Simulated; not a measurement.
# Bi3H2: from a guess to a relaxed structure, part 4 of 4

Where does this trial cell of Bi3H2 go when cell and atoms are let free?

DFT PBE, scalar-relativistic, plane waves, PAW. Earlier steps stand in the parts before.

**5. Changing settings: mixing.algorithm msr1, mixing.beta 0.3, mixing.ndim 16**

The input, input.yaml:

```yaml
crystal:
  lattice:
    - [4.4850122008, 0.0, 0.0]
    - [0.0, 8.6010923993, 0.0]
    - [0.0, 0.0, 23.8]
  atoms:
    - { symbol: Bi, position: [0.5, 0.7323818872, 0.2941176471] }
    - { symbol: Bi, position: [0.5, 0.2676181128, 0.2941176471] }
    - { symbol: Bi, position: [0.0, 0.0, 0.2941176471] }
    - { symbol: H, position: [0.5, 0.0, 0.2941176471] }
    - { symbol: H, position: [0.5, 0.5, 0.2941176471] }
  periodic: [true, true, false]
basis:
  ecutwfc: 420
kpoints:
  mp_grid: { grid: [10, 4, 1] }
hamiltonian:
  xc: pbe
scf:
  occupations: { method: gaussian, width: 0.1 }
  mixing: { algorithm: msr1, beta: 0.3, ndim: 16 }
output:
  forces: true
  eigenvalues: true
  stress: true
```

Command:

```console
$ dft run input.yaml --threads 1 --pin off --max-ram 2560MiB --backend cpu --events-out ev --progress --plain --runs-dir out
```

Log, cut to the lines that bear on the results:

```text
Warning: RAYON_NUM_THREADS=1 ignored (pool sized by the plan → 1); use --threads N
[...]
Pseudopotentials: kind: paw
Pseudopotential: Bi, paw, valence charge 15, recommended cutoff 420 eV (normal), Bi.paw
Pseudopotential: H, paw, valence charge 1, recommended cutoff 420 eV (normal), H.paw
Functional definition: PBE
[...]
Crystal: 5 atoms, lattice volume = 918.109 Å³
[...]
  atom   2  Bi     0.00000000     0.00146571     0.00000000
  atom   3  Bi     0.00000000     0.00000000     0.00000000
  atom   4  H      0.00000000     0.00000000     0.00000000
  atom   5  H      0.00000000     0.00000000     0.00000000
[...]
--- 2D stress c σ (N/m, compression-positive) ---
        0.017089       0.000000       0.000000
        0.000000       0.004583       0.000000
        0.000000       0.000000       0.000000
  P = ½ c Tr σ = 0.0108 N/m
--- Band table (eV; the first three rows and the last of 18) ---
[...]
```

Run time: 40 s. Hardware: 1 thread of Intel Xeon at 2.70GHz, shared host; peak memory 0.95 GiB.

| run | ending | energy change | gap (eV) | force (eV/Å) | cycles | time |
| --- | --- | --- | --- | --- | --- | --- |
| step 4 | converged | 0 | 0.00 | 0.00 | - | 6.3 min |
| variant | converged | 0.0 meV/atom | 0.00 | 0.00 | 8 | 40 s |

With the changed mixing the energy agrees within 0.5 meV/atom.

**6. Relaxing again on a mesh for the new cell**

The input, input.yaml:

```yaml
crystal:
  lattice:
    - [4.4850122008, 0.0, 0.0]
    - [0.0, 8.6010923993, 0.0]
    - [0.0, 0.0, 23.8]
  atoms:
    - { symbol: Bi, position: [0.5, 0.7323818872, 0.2941176471] }
    - { symbol: Bi, position: [0.5, 0.2676181128, 0.2941176471] }
    - { symbol: Bi, position: [0.0, 0.0, 0.2941176471] }
    - { symbol: H, position: [0.5, 0.0, 0.2941176471] }
    - { symbol: H, position: [0.5, 0.5, 0.2941176471] }
  periodic: [true, true, false]
basis:
  ecutwfc: 420
kpoints:
  mp_grid: { grid: [8, 6, 1] }
hamiltonian:
  xc: pbe
scf:
  occupations: { method: gaussian, width: 0.1 }
output:
  forces: true
  stress: true
  eigenvalues: true
relax:
  adjacent_minimum: "off"
  f_tol: 0.01
  max_steps: 80
  cell: { stress_2d_tol: 0.02 }
```

Command:

```console
$ dft run input.yaml --threads 1 --pin off --max-ram 2560MiB --backend cpu --events-out ev --progress --plain --runs-dir out
```

Log, cut to the lines that bear on the results:

```text
Warning: RAYON_NUM_THREADS=1 ignored (pool sized by the plan → 1); use --threads N
[...]
[... 4 set-up lines as earlier in the session ...]
[...]
Crystal: 5 atoms, lattice volume = 918.109 Å³
[...]
  cell:  # Å, volume = 934.4440 Å³
    - [4.63534788801188, 0.0, 0.0]
    - [0.0, 8.47020587736959, 0.0]
    - [0.0, 0.0, 23.8]
  atoms:
    - { symbol: Bi, position: [0.5, 0.7375656874483776, 0.2941176471] }
    - { symbol: Bi, position: [0.5, 0.2624343125516224, 0.2941176471] }
    - { symbol: Bi, position: [4.279469241310589e-36, 0.0, 0.2941176471] }
    - { symbol: H, position: [0.5, 0.0, 0.2941176471] }
    - { symbol: H, position: [0.5, 0.5, 0.2941176471] }
```

Wall time 7.3 min (1 thread of Intel Xeon at 2.70GHz, shared host); peak memory 1 GiB.

The steps of the relaxation:

| step | energy from step 1 (eV/cell) | largest force component (eV/Å) | area (Å²) |
| --- | --- | --- | --- |
| 1 | 0.0000 | 0.1392 | 38.576 |
| 2 | -0.0021 | 0.2401 | 38.658 |
| 3 | -0.0113 | 0.0436 | 38.861 |
| 4 | -0.0147 | 0.0106 | 39.053 |
| 5 | -0.0172 | 0.0079 | 39.113 |
| 6 | -0.0175 | 0.0072 | 39.206 |
| 7 | -0.0176 | 0.0030 | 39.262 |
| 8 | -0.0183 | 0.0027 | 39.262 |

Step 1 is the start. The plane-wave basis is chosen anew at step 8, where the geometry repeats and the energy can jump.

|  | before | after |
| --- | --- | --- |
| a (Å) | 4.485 | 4.635 |
| b (Å) | 8.601 | 8.470 |
| γ (°) | 90.0 | 90.0 |
| area (Å²/atom) | 7.72 | 7.85 |
| thickness between outermost nuclei (Å) | 0.00 | 0.00 |
| shortest distance (Å) | 1.999 | 2.012 |
| layer group | pmmm (No. 37) | pmmm (No. 37) |

**7. Changed: xc lda, accuracy medium, ecutwfc left out**

The input, input.yaml:

```yaml
crystal:
  lattice:
    - [4.635347888, 0.0, 0.0]
    - [0.0, 8.4702058774, 0.0]
    - [0.0, 0.0, 23.8]
  atoms:
    - { symbol: Bi, position: [0.5, 0.7375656874, 0.2941176471] }
    - { symbol: Bi, position: [0.5, 0.2624343126, 0.2941176471] }
    - { symbol: Bi, position: [0.0, 0.0, 0.2941176471] }
    - { symbol: H, position: [0.5, 0.0, 0.2941176471] }
    - { symbol: H, position: [0.5, 0.5, 0.2941176471] }
  periodic: [true, true, false]
kpoints:
  mp_grid: { grid: [8, 6, 1] }
hamiltonian:
  xc: lda
scf:
  occupations: { method: gaussian, width: 0.1 }
output:
  forces: true
  eigenvalues: true
  stress: true
accuracy: medium
```

Command:

```console
$ dft run input.yaml --threads 1 --pin off --max-ram 2560MiB --backend cpu --events-out ev --progress --plain --runs-dir out
```

Log, cut to the lines that bear on the results:

```text
Warning: RAYON_NUM_THREADS=1 ignored (pool sized by the plan → 1); use --threads N
[...]
[... 3 set-up lines as earlier in the session ...]
Functional definition: SPW92
[...]
Crystal: 5 atoms, lattice volume = 934.444 Å³
Basis set: ecut = 420 eV, 18225 PW (Γ)
[...]
  atom   2  Bi     0.00000000    -0.18519444     0.00000000
  atom   3  Bi     0.00000000    -0.00000000     0.00000000
  atom   4  H      0.00000000    -0.00000000     0.00000000
  atom   5  H      0.00000000    -0.00000000     0.00000000
[...]
--- 2D stress c σ (N/m, compression-positive) ---
       -0.939269      -0.000000      -0.000000
       -0.000000      -1.228004      -0.000000
        0.000000       0.000000       0.000000
  P = ½ c Tr σ = -1.0836 N/m
--- Band table (eV; the first three rows and the last of 20) ---
[...]
```

Run time: 49 s. Hardware: 1 thread of Intel Xeon at 2.70GHz, shared host; peak memory 0.92 GiB.

| run | ending | energy change | gap (eV) | force (eV/Å) | cycles | time |
| --- | --- | --- | --- | --- | --- | --- |
| step 6 | converged | - | 0.00 | 0.00 | - | 7.3 min |
| variant | converged | not comparable | 0.00 | 0.19 | 7 | 49 s |

A change of functional puts the total energy on another scale; the largest force goes from 0.00 to 0.19 eV/Å. The accuracy level changed too.

**8. Results**

What follows sums up all 4 parts. Changes of volume or cell count from the first structure of part 1.

| quantity | value |
| --- | --- |
| symmetry at the end (tolerance 0.05 Å) | layer group pmmm (No. 37) |
| relaxed cell | a = 4.635 Å, b = 8.470 Å, γ = 90.0° |
| area | 7.85 Å²/atom |
| thickness between outermost nuclei | 0.00 Å |
| energy over the elements (uncorrected; H, N, O, F and Cl as molecules) | +0.84 eV/atom |
| gap on the mesh | none (metal) |

What this shows: The layer group pmmm (No. 37) is kept, and the area per atom shrinks by 28.2 % from the first guess. With a positive formation energy it can't be a ground state. No finished test with a distortion of lower symmetry is shown, so the end may be a saddle point. Spin-orbit coupling is left out for Bi. 
